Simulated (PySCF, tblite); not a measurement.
# 1-bromoacenaphthylene: geometry, infrared bands, NMR shifts, spin-spin couplings and electronic excitations, part 2 of 2

tblite 0.8.0 and PySCF 2.14.0. Atoms count from 0.

## (6) J couplings: B3LYP/pcSseg-1+pcJ-1

The job: settings as JSON, then the geometry in Å.

```
{"job": {"kind": "j", "xc": "B3LYP", "basis": "pcJ-1"}, "charge": 0, "multiplicity": 1}
Br    -4.502977     3.413442    -1.218684
C     -2.954797     2.405545    -0.961916
C     -1.672483     2.874215    -0.969394
C     -0.778167     1.738213    -0.728473
C      0.586747     1.557605    -0.622335
C      1.086327     0.248617    -0.373831
C      0.260475    -0.851954    -0.233933
C     -1.151646    -0.697247    -0.339007
C     -2.156898    -1.698467    -0.227621
C     -3.492740    -1.359960    -0.359962
C     -3.922651    -0.027908    -0.608059
C     -2.965689     0.957462    -0.719031
C     -1.606510     0.599243    -0.582670
H     -1.372209     3.908985    -1.127314
H      1.286724     2.390765    -0.724348
H      2.167351     0.112769    -0.290825
H      0.690150    -1.838767    -0.043400
H     -1.873312    -2.736814    -0.037077
H     -4.249176    -2.143243    -0.271094
H     -4.987334     0.198303    -0.706315
```

Level: B3LYP/pcJ-1 Br:pcSseg-1 indirect spin-spin coupling, non-relativistic, gas phase.

Log:

```text
coarse grid: 86800 points
cycle   1  E = -3035.3458313015  dE =  1.240e+00  |g| = 8.548e-01  |ddm| = 5.247e+00
cycle   2  E = -3035.3153222721  dE =  3.051e-02  |g| = 7.017e-01  |ddm| = 1.085e+00
cycle   3  E = -3035.3846805241  dE = -6.936e-02  |g| = 3.079e-01  |ddm| = 9.336e-01
cycle   4  E = -3035.4067475996  dE = -2.207e-02  |g| = 1.181e-01  |ddm| = 4.037e-01
cycle   5  E = -3035.4102672638  dE = -3.520e-03  |g| = 2.777e-02  |ddm| = 1.339e-01
cycle   6  E = -3035.4104550573  dE = -1.878e-04  |g| = 1.019e-02  |ddm| = 3.658e-02
cycle   7  E = -3035.4104822611  dE = -2.720e-05  |g| = 2.629e-03  |ddm| = 1.195e-02
cycle   8  E = -3035.4104837407  dE = -1.480e-06  |g| = 1.426e-03  |ddm| = 3.828e-03
final grid: 185176 points
cycle   9  E = -3035.4104837492  dE =  1.987e-06  |g| = 3.097e-03  |ddm| = 5.780e-03
cycle  10  E = -3035.4104724165  dE =  1.133e-05  |g| = 7.122e-03  |ddm| = 1.017e-02
cycle  11  E = -3035.4104862728  dE = -1.386e-05  |g| = 5.328e-04  |ddm| = 7.217e-03
cycle  12  E = -3035.4104863487  dE = -7.584e-08  |g| = 6.576e-05  |ddm| = 5.110e-04
cycle  13  E = -3035.4104863497  dE = -1.089e-09  |g| = 1.635e-05  |ddm| = 7.247e-05
cycle  14  E = -3035.4104863498  dE = -6.776e-11  |g| = 5.195e-06  |ddm| = 1.949e-05
converged SCF energy = -3035.4104863498

Indirect spin-spin couplings (Hz)
  i      j    bonds     total        FC       PSO       DSO        SD
  1 C   13 H    2     -0.310     0.777    -1.052    -0.036         -
  1 C   14 H    4     -1.138    -1.277     0.271    -0.133         -
  1 C   15 H    5      0.557     0.539     0.210    -0.192         -
  1 C   16 H    5     -0.417    -0.435     0.218    -0.200         -
  1 C   17 H    5      1.220     1.167     0.267    -0.215         -
  1 C   18 H    4      0.921     0.863     0.240    -0.182         -
  1 C   19 H    3      5.193     5.074    -0.090     0.208         -
  2 C   13 H    1    183.587   182.415     0.103     1.068         -
  2 C   14 H    3      4.055     4.045    -0.067     0.077         -
  2 C   15 H    4      0.772     0.762     0.249    -0.239         -
  2 C   16 H    5      1.060     1.063     0.274    -0.277         -
  2 C   17 H    5     -0.288    -0.278     0.255    -0.266         -
  2 C   18 H    5      0.249     0.274     0.243    -0.269         -
  2 C   19 H    4     -0.772    -0.801     0.291    -0.262         -
  3 C   13 H    2      5.665     6.037    -0.272    -0.101         -
  3 C   14 H    2      0.285     1.501    -1.053    -0.163         -
  3 C   15 H    3      8.440     8.552     0.263    -0.376         -
  3 C   16 H    4     -1.743    -1.759     0.341    -0.325         -
  3 C   17 H    4      1.124     1.200     0.201    -0.277         -
  3 C   18 H    5      0.366     0.380     0.269    -0.282         -
  3 C   19 H    4      0.499     0.420     0.348    -0.269         -
  4 C   13 H    3      1.533     1.621    -0.083    -0.005         -
  4 C   14 H    1    166.993   165.991     0.112     0.891         -
  4 C   15 H    2      2.152     3.185    -0.789    -0.245         -
  4 C   16 H    3      8.960     9.059     0.336    -0.435         -
  4 C   17 H    5      0.181     0.245     0.175    -0.240         -
  4 C   18 H    6     -0.409    -0.375     0.218    -0.251         -
  4 C   19 H    5      0.571     0.571     0.260    -0.261         -
  5 C   13 H    4     -0.610    -0.611     0.203    -0.202         -
  5 C   14 H    2      2.475     3.491    -0.758    -0.259         -
  5 C   15 H    1    166.393   165.207     0.331     0.854         -
  5 C   16 H    2      1.681     3.086    -1.099    -0.306         -
  5 C   17 H    4     -0.409    -0.471     0.271    -0.209         -
  5 C   18 H    5      0.606     0.639     0.211    -0.244         -
  5 C   19 H    6     -0.350    -0.315     0.209    -0.244         -
  6 C   13 H    5      0.294     0.327     0.206    -0.239         -
  6 C   14 H    3      7.162     7.251     0.351    -0.441         -
  6 C   15 H    2      1.198     2.599    -1.106    -0.294         -
  6 C   16 H    1    167.963   166.904     0.154     0.904         -
  6 C   17 H    3      4.426     4.497    -0.155     0.084         -
  6 C   18 H    4      0.264     0.205     0.318    -0.259         -
  6 C   19 H    5      0.587     0.596     0.268    -0.276         -
  7 C   13 H    4      1.274     1.256     0.304    -0.287         -
  7 C   14 H    4     -1.234    -1.206     0.296    -0.325         -
  7 C   15 H    3      9.167     9.285     0.257    -0.376         -
  7 C   16 H    2      2.052     2.958    -0.788    -0.119         -
  7 C   17 H    2      2.009     2.938    -0.814    -0.116         -
  7 C   18 H    3      9.102     9.217     0.254    -0.370         -
  7 C   19 H    4     -1.198    -1.196     0.297    -0.298         -
  8 C   14 H    5      0.577     0.593     0.274    -0.290         -
  8 C   15 H    4      0.297     0.237     0.322    -0.262         -
  8 C   16 H    3      4.359     4.434    -0.158     0.083         -
  8 C   17 H    1    167.393   166.365     0.121     0.907         -
  8 C   18 H    2      1.439     2.826    -1.102    -0.285         -
  8 C   19 H    3      7.248     7.311     0.343    -0.407         -
  9 C   13 H    5      1.002     1.049     0.227    -0.274         -
  9 C   14 H    6     -0.331    -0.295     0.215    -0.251         -
  9 C   15 H    5      0.623     0.655     0.210    -0.243         -
  9 C   16 H    4     -0.412    -0.473     0.266    -0.204         -
  9 C   17 H    2      1.874     3.262    -1.095    -0.294         -
  9 C   18 H    1    167.130   165.938     0.322     0.870         -
  9 C   19 H    2      2.539     3.514    -0.761    -0.214         -
 10 C   13 H    4      0.593     0.558     0.366    -0.331         -
 10 C   14 H    5      0.520     0.524     0.255    -0.259         -
 10 C   15 H    6     -0.425    -0.398     0.217    -0.244         -
 10 C   16 H    5      0.202     0.257     0.173    -0.228         -
 10 C   17 H    3      9.000     9.080     0.334    -0.414         -
 10 C   18 H    2      2.344     3.369    -0.816    -0.209         -
 10 C   19 H    1    169.428   168.426    -0.006     1.007         -
 11 C   13 H    3      9.033     9.073     0.304    -0.344         -
 11 C   14 H    4      0.566     0.485     0.339    -0.258         -
 11 C   15 H    5      0.342     0.341     0.266    -0.265         -
 11 C   16 H    4      1.190     1.250     0.197    -0.257         -
 11 C   17 H    4     -1.668    -1.701     0.329    -0.296         -
 11 C   18 H    3      8.500     8.581     0.257    -0.337         -
 11 C   19 H    2     -0.719     0.419    -1.102    -0.036         -
 12 C   13 H    3      6.805     6.870     0.267    -0.333         -
 12 C   14 H    3      7.428     7.474     0.295    -0.341         -
 12 C   15 H    4     -0.934    -0.921     0.280    -0.292         -
 12 C   16 H    3      6.580     6.681     0.234    -0.335         -
 12 C   17 H    3      6.641     6.735     0.240    -0.333         -
 12 C   18 H    4     -0.937    -0.927     0.277    -0.287         -
 12 C   19 H    3      6.849     6.870     0.287    -0.308         -
 13 H   14 H    4     -0.187    -0.325    -0.568     0.706         -
 13 H   16 H    6     -0.298    -0.272     1.043    -1.069         -
 13 H   17 H    6      0.503     0.559     1.012    -1.067         -
 13 H   19 H    5      0.259     0.461     1.054    -1.256         -
 14 H   15 H    3      7.825     7.984     0.036    -0.196         -
 14 H   16 H    4      0.255     0.346     1.555    -1.646         -
 14 H   17 H    6     -0.184    -0.123     1.019    -1.080         -
 14 H   18 H    7      0.156     0.221     0.937    -1.002         -
 14 H   19 H    6      0.202     0.268     0.939    -1.005         -
 15 H   16 H    3      9.262     9.526    -0.019    -0.245         -
 15 H   17 H    5      0.192     0.213     0.751    -0.772         -
 15 H   19 H    7      0.185     0.235     0.929    -0.978         -
 16 H   17 H    4     -0.216    -0.282    -1.139     1.205         -
 16 H   18 H    5      0.191     0.206     0.745    -0.760         -
 16 H   19 H    6     -0.157    -0.130     1.004    -1.030         -
 17 H   18 H    3      9.158     9.401    -0.027    -0.216         -
 17 H   19 H    4      0.383     0.404     1.531    -1.552         -
 18 H   19 H    3      8.045     8.076     0.021    -0.052         -
```

Wall time 4.1 min (1 thread of Arm Neoverse V1, shared host); peak memory 3 GiB.

A choice of the couplings up to four bonds, sorted by the number of bonds; isotopes 13C, 1H:

```tsv
pair	bonds	J (Hz)	Fermi contact (Hz)	dihedral (°)
C2–H13	1	183.6	182.4	–
C10–H19	1	169.4	168.4	–
C6–H16	1	168.0	166.9	–
C8–H17	1	167.4	166.4	–
C9–H18	1	167.1	165.9	–
C4–H14	1	167.0	166.0	–
C5–H15	1	166.4	165.2	–
C3–H13	2	5.7	6.0	–
C9–H19	2	2.5	3.5	–
C5–H14	2	2.5	3.5	–
C10–H18	2	2.3	3.4	–
C4–H15	2	2.2	3.2	–
C7–H16	2	2.1	3.0	–
C7–H17	2	2.0	2.9	–
C9–H17	2	1.9	3.3	–
C5–H16	2	1.7	3.1	–
H15–H16	3	9.3	9.5	0
C7–H15	3	9.2	9.3	-180
H17–H18	3	9.2	9.4	0
C7–H18	3	9.1	9.2	-180
C11–H13	3	9.0	9.1	180
C10–H17	3	9.0	9.1	180
C4–H16	3	9.0	9.1	-180
C11–H18	3	8.5	8.6	180
C3–H15	3	8.4	8.6	-180
C3–H16	4	-1.7	-1.8	–
C11–H17	4	-1.7	-1.7	–
C7–H13	4	1.3	1.3	–
C7–H14	4	-1.2	-1.2	–
C7–H19	4	-1.2	-1.2	–
C11–H16	4	1.2	1.2	–
C1–H14	4	-1.1	-1.3	–
C3–H17	4	1.1	1.2	–
```

The spin-dipole term was not solved, so all couplings lack that part.

The response was solved for the nuclei of H alone, so couplings that need other nuclei can be missing.

Quadrupole couplings from the field gradients of the same density:

```tsv
atom	isotope	eQq/h (MHz)	η
Br0	79Br	574.8	0.07
```

Joined with the shifts from before (PBE0/pcSseg-1, unscaled), the couplings predict the line list below for 400 MHz. Couplings to quadrupolar nuclei are left out.

1H NMR δ 8.00 (d, J = 8.0 Hz, 1H), 7.94 (d, J = 9.2 Hz, 1H), 7.84 (m, 1H), 7.73 (dd, J = 9.2, 8.0 Hz, 1H), 7.67 (m, 1H), 7.62 (m, 1H), 7.14 (s, 1H).

## (7) TDDFT and polarisability: CAM-B3LYP/def2-SVPD

Same as in step 6 but for these lines:

```diff
@@ -1,2 +1,2 @@
-{"job": {"kind": "j", "xc": "B3LYP", "basis": "pcJ-1"}, "charge": 0, "multiplicity": 1}
+{"job": {"kind": "uv", "xc": "CAM-B3LYP", "basis": "def2-SVPD", "ip": false}, "charge": 0, "multiplicity": 1}
 Br    -4.502977     3.413442    -1.218684
```

With the program's defaults for keys left out, this is: TDDFT CAM-B3LYP/def2-SVPD, vertical, gas phase, core orbitals frozen in the response.

Log:

```text
coarse grid: 86800 points
cycle   1  E = -3034.8330760361  dE =  1.936e+00  |g| = 3.769e-01  |ddm| = 3.077e+01
cycle   2  E = -3034.8483881493  dE = -1.531e-02  |g| = 3.469e-01  |ddm| = 5.975e+00
cycle   3  E = -3034.8750560398  dE = -2.667e-02  |g| = 9.648e-02  |ddm| = 1.950e+00
cycle   4  E = -3034.8771861094  dE = -2.130e-03  |g| = 4.304e-02  |ddm| = 5.825e-01
cycle   5  E = -3034.8776409719  dE = -4.549e-04  |g| = 1.129e-02  |ddm| = 2.817e-01
cycle   6  E = -3034.8776739100  dE = -3.294e-05  |g| = 2.820e-03  |ddm| = 5.971e-02
cycle   7  E = -3034.8776769006  dE = -2.991e-06  |g| = 1.409e-03  |ddm| = 1.819e-02
final grid: 185176 points
cycle   8  E = -3034.8776785670  dE = -2.343e-08  |g| = 1.809e-03  |ddm| = 2.675e-02
cycle   9  E = -3034.8776774101  dE =  1.157e-06  |g| = 2.831e-03  |ddm| = 1.797e-02
cycle  10  E = -3034.8776795852  dE = -2.175e-06  |g| = 1.594e-04  |ddm| = 1.100e-02
cycle  11  E = -3034.8776795975  dE = -1.234e-08  |g| = 9.875e-05  |ddm| = 1.017e-03
cycle  12  E = -3034.8776796053  dE = -7.758e-09  |g| = 4.465e-05  |ddm| = 8.297e-04
cycle  13  E = -3034.8776796060  dE = -7.417e-10  |g| = 7.904e-06  |ddm| = 2.532e-04
converged SCF energy = -3034.8776796060

Static polarisability (au): isotropic 163.332, principal 83.284 184.856 221.857

Singlet excitations
state   eV       nm        f      main configurations
  1   3.2258    384.4   0.02420   H->L 0.88
  2   4.0588    305.5   0.16701   H-1->L 0.87
  3   4.3399    285.7   0.11284   H-2->L 0.72, H-1->L+1 0.16
  4   5.2769    235.0   0.04383   H->L+1 0.86
  5   5.5083    225.1   0.00004   H-3->L 0.92
  6   5.6087    221.1   0.00100   H->L+2 0.72
  7   5.9065    209.9   0.47863   H-1->L+1 0.58, H-4->L 0.18, H-2->L 0.13
  8   5.9673    207.8   0.19806   H-4->L 0.75, H-1->L+1 0.13
  9   6.1692    201.0   0.00004   H-5->L 0.96
 10   6.2510    198.3   0.04867   H-2->L+1 0.69, H->L+7 0.19

Triplet excitations (Tamm-Dancoff, eV): 2.3373 2.7299 3.4770 4.4114
```

Wall time 4.1 min (1 thread of Arm Neoverse V1, shared host); peak memory 2.4 GiB.

Frontier orbitals and where they lie:

```tsv
orbital	eV	atoms
HOMO−3	-9.66	Br0 80 %, C1 9 %
HOMO−2	-8.51	C7 16 %, C10 14 %, C4 14 %
HOMO−1	-8.04	C8 17 %, C11 16 %, C9 12 %
HOMO	-7.57	C1 18 %, Br0 17 %, C2 16 %
LUMO	-1.46	C1 11 %, C10 10 %, C4 10 %
LUMO+1	0.42	C7 13 %, C12 13 %, C4 12 %
LUMO+2	1.04	Br0 76 %, C1 15 %
```

With each of the 10 states as a Gaussian band of 0.4 eV half-width at 1/e, the curve within the window shown has maxima at 298 nm (ε 10,000), 209 nm (ε 28,000) L/(mol cm). Beyond the last state computed it falls off for lack of states. The curve at chosen wavelengths:

(nm, ε (L/mol/cm)): (189, 3522), (200, 19485), (212, 27092), (223, 12874), (234, 4122), (245, 1766), (257, 1762), (268, 3835), (279, 7045), (291, 9672), (302, 9899), (313, 8215), (324, 5754), (336, 3430), (347, 2102), (358, 1454), (369, 1203), (381, 1094), (392, 999), (403, 865), (415, 689), (426, 524), (437, 379), (448, 261), (460, 167), (471, 107)

Further results of this job:

```tsv
property	computed
dipole moment (D)	1.96
polarisability (Å³)	24.20
HOMO–LUMO gap (eV)	6.11
−ε(HOMO) (eV)	7.57
```

## (8) Shielding tensors: CAM-B3LYP/pcSseg-1

Same as in step 7 but for these lines:

```diff
@@ -1,2 +1,2 @@
-{"job": {"kind": "uv", "xc": "CAM-B3LYP", "basis": "def2-SVPD", "ip": false}, "charge": 0, "multiplicity": 1}
+{"job": {"kind": "nmr", "xc": "CAM-B3LYP", "basis": "pcSseg-1", "pop": false}, "charge": 0, "multiplicity": 1}
 Br    -4.502977     3.413442    -1.218684
```

With the program's defaults for keys left out, this is: GIAO CAM-B3LYP/pcSseg-1 NMR shielding, non-relativistic, gas phase.

Log:

```text
coarse grid: 86800 points
cycle   1  E = -3035.1240879011  dE =  1.915e+00  |g| = 7.837e-01  |ddm| = 5.368e+00
cycle   2  E = -3035.1436294366  dE = -1.954e-02  |g| = 4.802e-01  |ddm| = 1.212e+00
cycle   3  E = -3035.1690393818  dE = -2.541e-02  |g| = 1.793e-01  |ddm| = 5.589e-01
cycle   4  E = -3035.1762938306  dE = -7.254e-03  |g| = 5.901e-02  |ddm| = 2.469e-01
cycle   5  E = -3035.1770259481  dE = -7.321e-04  |g| = 1.262e-02  |ddm| = 7.373e-02
cycle   6  E = -3035.1770627307  dE = -3.678e-05  |g| = 5.348e-03  |ddm| = 2.049e-02
cycle   7  E = -3035.1770706947  dE = -7.964e-06  |g| = 1.604e-03  |ddm| = 7.803e-03
final grid: 185176 points
cycle   8  E = -3035.1770695693  dE =  1.267e-07  |g| = 2.074e-03  |ddm| = 4.776e-03
cycle   9  E = -3035.1770681291  dE =  1.440e-06  |g| = 3.189e-03  |ddm| = 5.415e-03
cycle  10  E = -3035.1770707990  dE = -2.670e-06  |g| = 2.267e-04  |ddm| = 3.378e-03
cycle  11  E = -3035.1770708127  dE = -1.373e-08  |g| = 8.136e-05  |ddm| = 2.680e-04
cycle  12  E = -3035.1770708198  dE = -7.048e-09  |g| = 5.739e-05  |ddm| = 2.930e-04
cycle  13  E = -3035.1770708210  dE = -1.202e-09  |g| = 9.868e-06  |ddm| = 9.924e-05
cycle  14  E = -3035.1770708210  dE = -4.957e-11  |g| = 4.215e-06  |ddm| = 2.421e-05
converged SCF energy = -3035.1770708210

GIAO shielding tensors (ppm)
atom      isotropic    diamagn.    paramagn.     s11        s22        s33       span
  0 Br    2197.325    3119.303    -921.978   1616.633   2103.930   2871.411   1254.778
  1 C       36.510     256.012    -219.502    -59.366     68.591    100.304    159.670
  2 C       42.426     245.045    -202.619    -60.979     64.900    123.359    184.338
  3 C       36.607     254.232    -217.625    -56.173     12.008    153.985    210.158
  4 C       49.108     252.110    -203.002    -46.661     24.483    169.502    216.162
  5 C       46.475     255.338    -208.863    -66.125     37.187    168.362    234.487
  6 C       44.996     253.550    -208.554    -61.336     33.302    163.021    224.356
  7 C       47.230     254.114    -206.884    -27.964    -21.811    191.465    219.429
  8 C       43.282     248.654    -205.373    -63.226     29.997    163.074    226.300
  9 C       46.783     254.815    -208.033    -65.351     36.808    168.890    234.241
 10 C       48.854     249.113    -200.259    -49.275     21.876    173.960    223.235
 11 C       36.154     253.949    -217.795    -50.092     12.802    145.753    195.845
 12 C       47.885     256.933    -209.048    -26.760     -3.895    174.310    201.071
 13 H       24.162      28.689      -4.526     20.234     22.855     29.399      9.165
 14 H       23.674      30.839      -7.165     19.007     24.425     27.590      8.583
 15 H       23.764      31.634      -7.870     19.358     25.060     26.875      7.517
 16 H       23.494      32.837      -9.343     18.909     24.280     27.294      8.385
 17 H       23.399      31.253      -7.855     18.752     24.236     27.208      8.456
 18 H       23.665      27.450      -3.785     18.997     25.022     26.977      7.981
 19 H       23.355      28.603      -5.248     17.755     23.221     29.091     11.336
```

It took 2 min on 1 thread of Arm Neoverse V1, shared host; peak memory 2 GiB.

This run: δ C11 146.3, C1 145.9, C3 145.8, C2 140.0, H19 7.97, H17 7.93 ppm.

## (9) Comparing the runs: NMR shifts

Shifts (ppm) of some atoms, chosen among heavy atoms and hydrogens apart, with basis size and wall time:

```tsv
run	C11	C1	C7	C12	H18	H15	Br0	functions	time
PBE0/pcSseg-1	142.4	142.0	130.6	130.3	7.73	7.62	380	280	2.1 min
CAM-B3LYP/pcSseg-1	146.3	145.9	135.2	134.6	7.66	7.56	367	280	2 min
```

## (10) What came out

This closing draws on all 2 parts.

```
                                            quantity                                                                                   value
           strongest single infrared mode (GFN2-xTB)                                                                    3088 cm⁻¹, 82 km/mol
                        zero-point energy (GFN2-xTB)                                                                           90.7 kcal/mol
                                         point group                                                                                      Cs
                rotational constants (main isotopes)                                                                    1.27, 0.40, 0.30 GHz
              13C shifts against TMS (PBE0/pcSseg-1)  142.4, 142.1, 142.0, 136.3, 135.4, 133.6, 133.0, 132.7, 130.6, 130.3, 130.2, 129.8 ppm
               1H shifts against TMS (PBE0/pcSseg-1)                                            8.00, 7.94, 7.84, 7.73, 7.67, 7.62, 7.14 ppm
             79Br shifts against HBr (PBE0/pcSseg-1)                                                                                 380 ppm
largest coupling of the table (B3LYP/pcSseg-1+pcJ-1)                                                                1J(C,H) C2–H13, 183.6 Hz
                lowest singlet (CAM-B3LYP/def2-SVPD)                                                             3.23 eV (384 nm), f = 0.024
            brightest single state of those computed                                                             state 7, 5.91 eV, f = 0.479
                                      lowest triplet                                                                                 2.34 eV
                           range of the shift of Br0                                                                          367 to 380 ppm
```

Over 18 steps the energy fell by 0.205 eV; of the close pairs, Br0–C1 changed most, 1.818 to 1.883 Å (GFN2-xTB). All 54 modes are real, so the xTB geometry is a minimum. Unscaled tight-binding wavenumbers are off by several per cent, some by more. Its intensities can rank the bands wrongly. Relaxing lowered the energy by 0.224 eV in 6 steps; the close pair that moved most is C3–C4, from 1.338 to 1.381 Å (PBE0/def2-SVP). C1 stands next to heavy halogen, whose spin-orbit shielding this run leaves out, so the computed shift lies too far downfield, most of all for carbon beside Br or I. At PBE0/pcSseg-1: Shielding is most anisotropic at Br0 (span 1188 ppm, paramagnetic term -914 ppm). NICS(1)zz of -24 ppm above the planar ring from C7 marks a diatropic (aromatic) ring current. In the run at B3LYP/pcSseg-1+pcJ-1, the largest coupling of the table is C2–H13, 183.6 Hz, of which the Fermi-contact term gives 182.4 Hz. The lowest singlet, at 3.23 eV, is HOMO→LUMO 0.88 and is weak; of the 10 states computed, the strongest absorption comes from state 7 at 5.91 eV. The lowest triplet lies 0.89 eV below the lowest singlet (triplets in Tamm-Dancoff, singlets in full TDDFT). Across the 2 runs the shift of Br0 moves most, between 367 (CAM-B3LYP/pcSseg-1) and 380 ppm (PBE0/pcSseg-1). Spin-orbit coupling is left out, which matters for shieldings and couplings at and beside the heavy atoms.
